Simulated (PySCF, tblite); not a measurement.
# C₄H₇BOS: geometry, infrared bands and NMR shifts

Wanted: the infrared bands and NMR shifts of C₄H₇BOS (`C=C[C@H]1CSBO1`), by calculation.

Programs: tblite 0.8.0 and PySCF 2.14.0, with density-fitted response routines of our own. Each step states its level of theory. These are calculated values for one molecule in the gas phase, unless marked as measured. Atoms are numbered from 0 throughout.

## 1. The starting structure

14 atoms, charge 0, multiplicity 1; geometry from: force field or distance geometry start.

Bonds of the start (Å): C0–C1 1.35, C1–C2 1.49, C2–C3 1.54, C3–S4 1.82, S4–B5 1.86, B5–O6 1.46, O6–C2 1.41, C0–H7 1.09, C0–H8 1.08, C1–H9 1.10, C2–H10 1.12, C3–H11 1.12, C3–H12 1.10, B5–H13 1.18.

## 2. Optimising the geometry with GFN2-xTB

Job settings and geometry (Å):

```
{"job": {"kind": "relax", "xc": "GFN2-xTB", "basis": "xTB"}, "charge": 0, "multiplicity": 1}
C      2.287200    -0.180800    -0.002000
C      1.203300     0.395500     0.551900
C     -0.123800     0.397200    -0.122200
C     -0.717400    -1.019000    -0.237100
S     -2.535500    -0.960100    -0.169200
B     -2.335400     0.869900     0.059600
O     -1.019000     1.222700     0.592900
H      3.241200    -0.156600     0.515600
H      2.214200    -0.663900    -0.970100
H      1.313400     0.875200     1.531900
H      0.009400     0.823200    -1.151300
H     -0.386200    -1.656000     0.628900
H     -0.392400    -1.509500    -1.162300
H     -2.759500     1.561700    -0.795100
```

Command:

```
$ OMP_NUM_THREADS=1 python probes_run.py task.json out
```

One launch serves the whole session: the jobs run in the order shown.

Standard output:

```text
step      E/eV     max force
  0    -562.34161    2.585
  1    -562.55762    1.447
  2    -562.66628    1.472
  3    -562.73845    1.147
  4    -562.88394    1.230
  5    -562.97831    0.883
  6    -563.07185    1.155
  7    -563.14397    1.001
  8    -563.24402    0.803
  9    -563.30155    0.842
 10    -563.38514    0.757
 11    -563.45097    0.678
 12    -563.49717    0.629
 13    -563.52215    0.648
 14    -563.55866    0.644
 15    -563.59491    0.463
 16    -563.61850    0.283
 17    -563.63049    0.297
 18    -563.64177    0.248
 19    -563.65293    0.258
 20    -563.66224    0.254
 21    -563.67220    0.343
 22    -563.68224    0.333
 23    -563.68969    0.203
 24    -563.69398    0.177
 25    -563.69743    0.172
 26    -563.70061    0.157
 27    -563.70311    0.112
 28    -563.70470    0.101
 29    -563.70589    0.088
 30    -563.70706    0.093
 31    -563.70828    0.102
 32    -563.70940    0.097
 33    -563.71026    0.082
 34    -563.71092    0.062
 35    -563.71150    0.067
 36    -563.71209    0.071
 37    -563.71274    0.073
 38    -563.71344    0.071
 39    -563.71419    0.077
 40    -563.71508    0.092
 41    -563.71628    0.125
 42    -563.71783    0.118
 43    -563.71939    0.105
 44    -563.72055    0.088
 45    -563.72147    0.084
 46    -563.72235    0.097
 47    -563.72315    0.073
 48    -563.72392    0.070
 49    -563.72471    0.075
 50    -563.72565    0.106
 51    -563.72664    0.099
 52    -563.72740    0.071
 53    -563.72779    0.043
 54    -563.72809    0.048
 55    -563.72842    0.055
 56    -563.72890    0.052
 57    -563.72933    0.053
 58    -563.72980    0.063
 59    -563.73033    0.066
 60    -563.73109    0.078
 61    -563.73200    0.088
 62    -563.73295    0.101
 63    -563.73354    0.147
 64    -563.73447    0.072
 65    -563.73523    0.058
 66    -563.73623    0.071
 67    -563.73675    0.082
 68    -563.73702    0.036
 69    -563.73717    0.045
 70    -563.73734    0.038
 71    -563.73758    0.057
 72    -563.73795    0.060
 73    -563.73833    0.060
 74    -563.73868    0.046
 75    -563.73893    0.078
 76    -563.73938    0.062
 77    -563.73980    0.062
 78    -563.74029    0.112
 79    -563.74070    0.082
 80    -563.74114    0.032
 81    -563.74139    0.039
 82    -563.74161    0.040
 83    -563.74194    0.036
 84    -563.74211    0.032
 85    -563.74230    0.029
 86    -563.74242    0.028
 87    -563.74249    0.024
 88    -563.74254    0.019
 89    -563.74257    0.017
 90    -563.74258    0.010
 91    -563.74259    0.008
```

Relaxation path: (not every step is listed)

```
step  energy from step 0 (eV)  largest force (eV/Å)
   0                   0.0000                2.5846
   1                  -0.2160                1.4466
   2                  -0.3247                1.4717
   3                  -0.3968                1.1465
   4                  -0.5423                1.2297
   5                  -0.6367                0.8831
   6                  -0.7302                1.1548
   7                  -0.8024                1.0011
   8                  -0.9024                0.8035
  15                  -1.2533                0.4632
  22                  -1.3406                0.3328
  29                  -1.3643                0.0881
  36                  -1.3705                0.0707
  43                  -1.3778                0.1046
  50                  -1.3840                0.1065
  57                  -1.3877                0.0535
  64                  -1.3929                0.0719
  71                  -1.3960                0.0573
  78                  -1.3987                0.1118
  85                  -1.4007                0.0289
  86                  -1.4008                0.0282
  87                  -1.4009                0.0240
  88                  -1.4009                0.0188
  89                  -1.4010                0.0171
  90                  -1.4010                0.0100
  91                  -1.4010                0.0079
```

Distances of close pairs at the start and the end, largest changes first:

```
  bond  before (Å)  after (Å)  change (Å)
 B5–O6       1.463      1.330      -0.134
 S4–B5       1.855      1.796      -0.059
C3–H11       1.125      1.089      -0.036
 C0–C1       1.347      1.318      -0.028
C2–H10       1.122      1.097      -0.025
B5–H13       1.179      1.162      -0.017
 C1–C2       1.488      1.504      +0.015
 C1–H9       1.097      1.082      -0.015
```

The final coordinates are the input of the step that follows.

## 3. Vibrational analysis with GFN2-xTB

Job settings and geometry (Å):

```
{"job": {"kind": "ir", "xc": "GFN2-xTB", "basis": "xTB"}, "charge": 0, "multiplicity": 1}
C      2.359379     0.122341     0.223833
C      1.072360     0.246025     0.481663
C     -0.011293     0.128713    -0.554304
C     -0.819621    -1.168519    -0.337535
S     -2.430842    -0.694757     0.395740
B     -2.086075     1.034599     0.055579
O     -0.875862     1.247889    -0.452265
H      3.102342     0.193491     0.999107
H      2.723007    -0.060680    -0.773886
H      0.710847     0.433263     1.483753
H      0.425535     0.145277    -1.560333
H     -0.313991    -1.849529     0.344765
H     -1.024400    -1.684070    -1.275168
H     -2.832064     1.905486     0.240548
```

Standard output:

```text
mode    cm-1     km/mol
  1      40.0      2.08
  2      60.0      0.25
  3     231.5      2.56
  4     298.2      2.78
  5     349.3      2.02
  6     418.1     10.30
  7     522.9      2.54
  8     637.2      6.32
  9     678.2      2.83
 10     715.4     65.56
 11     735.1     27.78
 12     758.7     21.49
 13     837.3      2.45
 14     900.6      7.24
 15     903.7      5.48
 16     949.7     15.23
 17    1010.5     21.23
 18    1018.7      1.81
 19    1033.0    126.29
 20    1064.1     26.86
 21    1168.6      3.39
 22    1202.9     77.04
 23    1215.0     48.57
 24    1245.1     11.63
 25    1280.0    147.01
 26    1298.1     37.00
 27    1410.1      0.42
 28    1451.5      1.14
 29    1716.4      3.26
 30    2726.6     97.70
 31    2912.3     28.15
 32    2987.8     13.47
 33    3007.9      5.64
 34    3070.5     18.26
 35    3103.8     17.78
 36    3133.7     31.48
```

Which atoms move in the most intense modes:

```csv
cm⁻¹,km/mol,atoms
715,65.6,"H13 72 %, B5 25 %"
1033,126.3,"C2 26 %, O6 15 %, H13 13 %"
1203,77.0,"H10 34 %, H12 19 %, B5 16 %, C2 10 %"
1215,48.6,"H12 32 %, H11 17 %, C3 11 %, O6 11 %"
1280,147.0,"H10 31 %, O6 21 %, B5 19 %, H9 14 %"
1298,37.0,"H10 41 %, H9 24 %"
2727,97.7,H13 92 %
3134,31.5,"H7 66 %, H8 22 %"
```

## 4. NMR shieldings: PBE0/pcSseg-1

Settings changed since step 3:

```diff
@@ -1,2 +1,2 @@
-{"job": {"kind": "ir", "xc": "GFN2-xTB", "basis": "xTB"}, "charge": 0, "multiplicity": 1}
+{"job": {"kind": "nmr", "xc": "PBE0", "basis": "pcSseg-1"}, "charge": 0, "multiplicity": 1}
 C      2.359379     0.122341     0.223833
```

Level: GIAO PBE0/pcSseg-1 NMR shielding, non-relativistic, gas phase.

Standard output:

```text
coarse grid: 12480 points
cycle   1  E = -654.3304263528  dE =  1.020e+00  |g| = 5.870e-01  |ddm| = 3.396e+00
cycle   2  E = -654.2523850236  dE =  7.804e-02  |g| = 8.893e-01  |ddm| = 1.112e+00
cycle   3  E = -654.3961558782  dE = -1.438e-01  |g| = 1.130e-01  |ddm| = 7.389e-01
cycle   4  E = -654.3987702755  dE = -2.614e-03  |g| = 3.252e-02  |ddm| = 1.212e-01
cycle   5  E = -654.3989893217  dE = -2.190e-04  |g| = 1.143e-02  |ddm| = 3.493e-02
cycle   6  E = -654.3990192491  dE = -2.993e-05  |g| = 4.370e-03  |ddm| = 1.303e-02
cycle   7  E = -654.3990238300  dE = -4.581e-06  |g| = 9.445e-04  |ddm| = 4.181e-03
final grid: 116600 points
cycle   8  E = -654.4541860185  dE = -3.509e-05  |g| = 1.123e-02  |ddm| = 3.122e-02
cycle   9  E = -654.4541612364  dE =  2.478e-05  |g| = 1.602e-02  |ddm| = 1.989e-02
cycle  10  E = -654.4542121408  dE = -5.090e-05  |g| = 1.599e-03  |ddm| = 1.205e-02
cycle  11  E = -654.4542127139  dE = -5.731e-07  |g| = 2.766e-04  |ddm| = 1.581e-03
cycle  12  E = -654.4542127327  dE = -1.881e-08  |g| = 8.174e-05  |ddm| = 3.666e-04
cycle  13  E = -654.4542127343  dE = -1.539e-09  |g| = 2.928e-05  |ddm| = 9.953e-05
cycle  14  E = -654.4542127345  dE = -2.051e-10  |g| = 4.868e-06  |ddm| = 2.848e-05
converged SCF energy = -654.4542127345

GIAO shielding tensors (ppm)
atom      isotropic    diamagn.    paramagn.     s11        s22        s33       span
  0 C       65.434     253.800    -188.366    -44.548     77.115    163.734    208.283
  1 C       37.244     256.876    -219.632    -84.177     47.159    148.750    232.927
  2 C       96.951     244.775    -147.824     58.544     92.084    140.226     81.682
  3 C      146.196     252.667    -106.471    111.416    155.137    172.035     60.620
  4 S      500.739    1057.522    -556.784    345.390    445.436    711.391    366.001
  5 B       58.106     196.546    -138.440     21.650     61.216     91.452     69.802
  6 O      123.220     393.687    -270.467    -25.009    163.311    231.359    256.368
  7 H       26.371      29.043      -2.672     23.614     25.339     30.159      6.545
  8 H       26.278      31.048      -4.770     22.612     25.594     30.630      8.018
  9 H       25.491      32.065      -6.574     22.102     24.232     30.139      8.037
 10 H       26.501      31.801      -5.300     23.784     25.355     30.365      6.581
 11 H       28.870      31.467      -2.598     24.160     27.957     34.492     10.332
 12 H       28.245      30.939      -2.693     22.380     27.118     35.237     12.857
 13 H       26.511      28.944      -2.434     24.314     25.073     30.146      5.833
```

It took 22 s on 1 thread of Arm Neoverse V1, shared host; peak memory 0.73 GiB.

The references, computed at this level on geometries of the same kind, shield at (ppm): 1H TMS 31.72, 13C TMS 186.9, 17O H2O 336.1, 11B BF3·OEt2 100.1, 33S CS2 504. Their shielding less the atom's gives the shift. The references are single molecules in the gas phase, so shifts against H2O, NH3, PH3, H3PO4 or CFCl3 are not on the usual liquid scales and can be off by tens of ppm.

| atoms | environment | σ (ppm) | δ (ppm) | δ scaled to CDCl3 |
| --- | --- | --- | --- | --- |
| C1 | alkene CH | 37.2 | 149.7 | 144.2 |
| C0 | terminal =CH2 carbon | 65.4 | 121.5 | 116.7 |
| C2 | allylic sp3 CH bonded to O | 97.0 | 90.0 | 85.9 |
| C3 | sp3 CH2 bonded to S | 146.2 | 40.7 | 33.4 |
| H9 | hydrogen on an alkene CH | 25.49 | 6.23 | 5.97 |
| H8 | hydrogen on a terminal =CH2 carbon | 26.28 | 5.44 | 5.23 |
| H7 | hydrogen on a terminal =CH2 carbon | 26.37 | 5.35 | 5.15 |
| H10 | hydrogen on an allylic sp3 CH bonded to O | 26.50 | 5.22 | 5.02 |
| H13 | hydrogen on a boron bonded to O, S, in a 5-membered ring | 26.51 | 5.21 | – |
| H12 | hydrogen on an sp3 CH2 bonded to S | 28.25 | 3.47 | 3.38 |
| H11 | hydrogen on an sp3 CH2 bonded to S | 28.87 | 2.85 | 2.79 |
| S4 | sulfur bonded to C, B, in a 5-membered ring | 501 | 3 | – |
| B5 | boron bonded to O, S, H, in a 5-membered ring | 58.1 | 42.0 | – |
| O6 | oxygen bonded to C, B, in a 5-membered ring | 123.2 | 212.9 | – |

The scaled column applies a straight-line fit of computed shieldings to shifts measured in CDCl3, with any fitted terms for Cl, Br or S neighbours (root-mean-square error 0.16 ppm for H, 1.9 ppm for C).

Charges from the same density, by scheme (e):

| atoms | Mulliken | IAO | Hirshfeld | ESP fit |
| --- | --- | --- | --- | --- |
| C0 | -0.12 | -0.31 | -0.09 | -0.41 |
| C1 | -0.18 | -0.14 | -0.04 | -0.18 |
| C2 | 0.04 | 0.08 | 0.06 | 0.16 |
| C3 | -0.29 | -0.36 | -0.07 | -0.11 |
| S4 | -0.18 | 0.04 | -0.05 | -0.25 |
| B5 | 0.33 | 0.09 | 0.13 | 0.31 |
| O6 | -0.45 | -0.36 | -0.16 | -0.36 |

Mayer bond orders: C0–C1 1.98, C1–C2 0.99, C2–C3 1.00, C3–S4 1.00, S4–B5 1.11, B5–O6 1.23, O6–C2 0.86.

Ring of atoms C2, C3, S4, B5, O6: NICS(0) -6.4, NICS(1) -3.4, NICS(1)zz -4.4 ppm (means of both faces).

## 5. What came out

```
                                   quantity                                         value
  strongest single infrared mode (GFN2-xTB)                         1280 cm⁻¹, 147 km/mol
               zero-point energy (GFN2-xTB)                                 65.9 kcal/mol
     13C shifts against TMS (PBE0/pcSseg-1)                  149.7, 121.5, 90.0, 40.7 ppm
      1H shifts against TMS (PBE0/pcSseg-1)  6.23, 5.44, 5.35, 5.22, 5.21, 3.47, 2.85 ppm
     33S shifts against CS2 (PBE0/pcSseg-1)                                         3 ppm
11B shifts against BF3·OEt2 (PBE0/pcSseg-1)                                      42.0 ppm
     17O shifts against H2O (PBE0/pcSseg-1)                                     212.9 ppm
```

In words: Over 91 steps the energy fell by 1.401 eV; of the close pairs, B5–O6 changed most, 1.463 to 1.330 Å. All 36 modes are real, so the xTB geometry is a minimum. The strongest single mode, at 1280 cm⁻¹, is spread over several atoms, H10, O6, B5, H9 among them. GFN2-xTB is a fitted tight-binding method: band positions and strengths are rough. Its intensities can rank the bands wrongly. The most deshielded carbon is C1 (alkene CH), at 149.7 ppm: the olefinic region. The most deshielded hydrogen is H9 (hydrogen on an alkene CH), at 6.23 ppm: olefinic region. At PBE0/pcSseg-1: The largest span, 366 ppm, is at S4, where the paramagnetic term is -557 ppm.
